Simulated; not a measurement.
A first try at a ladder of methods at one geometry of C2H5GeNO, SMILES N=C1[CH2][GeH2][O]1, using the program's Python interface.

`methods_c2h5geno.py`
```python
# -*- coding: utf-8 -*-
from pathlib import Path

import dft as az
from ase import Atoms
import numpy as np

atoms = Atoms(["N", "C", "C", "Ge", "O", "H", "H", "H", "H", "H"], positions=[
    (-2.1237, -0.6862, -0.2329),
    (-0.9816, -0.158, -0.1804),
    (0.2648, -0.6784, 0.3989),
    (1.3652, 0.7533, -0.0464),
    (-0.3817, 1.0823, -0.6669),
    (-2.9334, -0.0854, -0.713),
    (0.2451, -0.7918, 1.5178),
    (0.6743, -1.5861, -0.1088),
    (2.2839, 0.4647, -1.1573),
    (1.6704, 1.6345, 1.1919),
])
geometry = az.Crystal.molecule_from_ase(atoms)

base = geometry.calculation()
base = base.basis(gaussian="def2-SVP")
base = base.kpoints(2, 2, 2)

print("functional    E (Ha)        dipole (D)   HOMO (eV)  LUMO (eV)")
for name in ["blyp", "pbe0", "cam_b3lyp", "hse06", "revpbe"]:
    report = base.functional(name).forces().orbitals().run(threads=1, runs_dir="runs").report
    lines = Path(report["orbitals_path"]).read_text().splitlines()
    field_of = lambda key: [line.split("=")[1].strip() for line in lines if line.startswith(key)]
    orbitals = [(27.211386 * float(e), s, float(n)) for e, s, n in zip(field_of("Ene="), field_of("Spin="), field_of("Occup="))]
    homo = max(e for e, _, n in orbitals if n > 0.5)
    lumo = min(e for e, _, n in orbitals if n < 0.5)
    dipole = 4.803205 * np.linalg.norm(report["charge_distribution"]["dipole_moment_e_ang"])
    print(f"{name:10s} {report['free_energy_ev'] / 27.211386246:14.6f} {dipole:9.3f} {homo:11.3f} {lumo:10.3f}")
```

```console
$ python methods_c2h5geno.py
functional    E (Ha)        dipole (D)   HOMO (eV)  LUMO (eV)
Traceback (most recent call last):
  File "methods_c2h5geno.py", line 28, in <module>
    report = base.functional(name).forces().orbitals().run(threads=1, runs_dir="runs").report
             ~~~~~~~~~~~~~~~~~~~~~~~~~~~~~~~~~~~~~~~~~~~~~^^^^^^^^^^^^^^^^^^^^^^^^^^^^
  ...
dft.RefusalError: invalid value for `basis.gaussian`: such a run doesn't read kpoints; remove what it names
$ echo $?
1
```
(Library frames cut from the traceback.)

Find the fault and give the corrected script.

The fault: a molecule in a Gaussian basis takes no k-points. The correction:

```diff
--- before
+++ after
@@ -21,5 +21,3 @@
 
-base = geometry.calculation()
-base = base.basis(gaussian="def2-SVP")
-base = base.kpoints(2, 2, 2)
+base = geometry.calculation().basis(gaussian="def2-SVP")
```

With that change:

Output of `python methods_c2h5geno.py`:
```text
functional    E (Ha)        dipole (D)   HOMO (eV)  LUMO (eV)
blyp         -2285.713057     2.839      -5.816     -1.397
pbe0         -2285.228608     3.219      -7.462     -0.697
cam_b3lyp    -2285.746818     3.296      -8.811      0.338
hse06        -2285.219034     3.208      -7.059     -1.073
revpbe       -2285.510552     2.885      -5.919     -1.415
```

What to keep in mind:
- Total energies depend on the basis set; only differences at equal settings carry meaning.
- The geometry is a force-field or estimated start, not a minimum of this method, and the basis set is short of its limit. A lower total doesn't mark the better method: functionals have no common bound, and MP2 and coupled cluster aren't variational.
- Levels such as HOMO and LUMO are orbital energies: with these approximate functionals they aren't the ionisation energy and electron affinity, and their gap isn't the fundamental gap.
- hse06 follows the composition of plane-wave codes, whose totals differ by tens of mHa, up to about 0.1 Ha, from the form usual in Gaussian-basis programs (wpbeh).
- Hardware and time: 25 s on 1 thread of Arm Neoverse V2, with other jobs on the host, peak memory 0.36 GiB.

(A comment or docstring line of the script was reworded after the run, the code is as it ran; lines on the test bed's own set-up are left out of the output.)
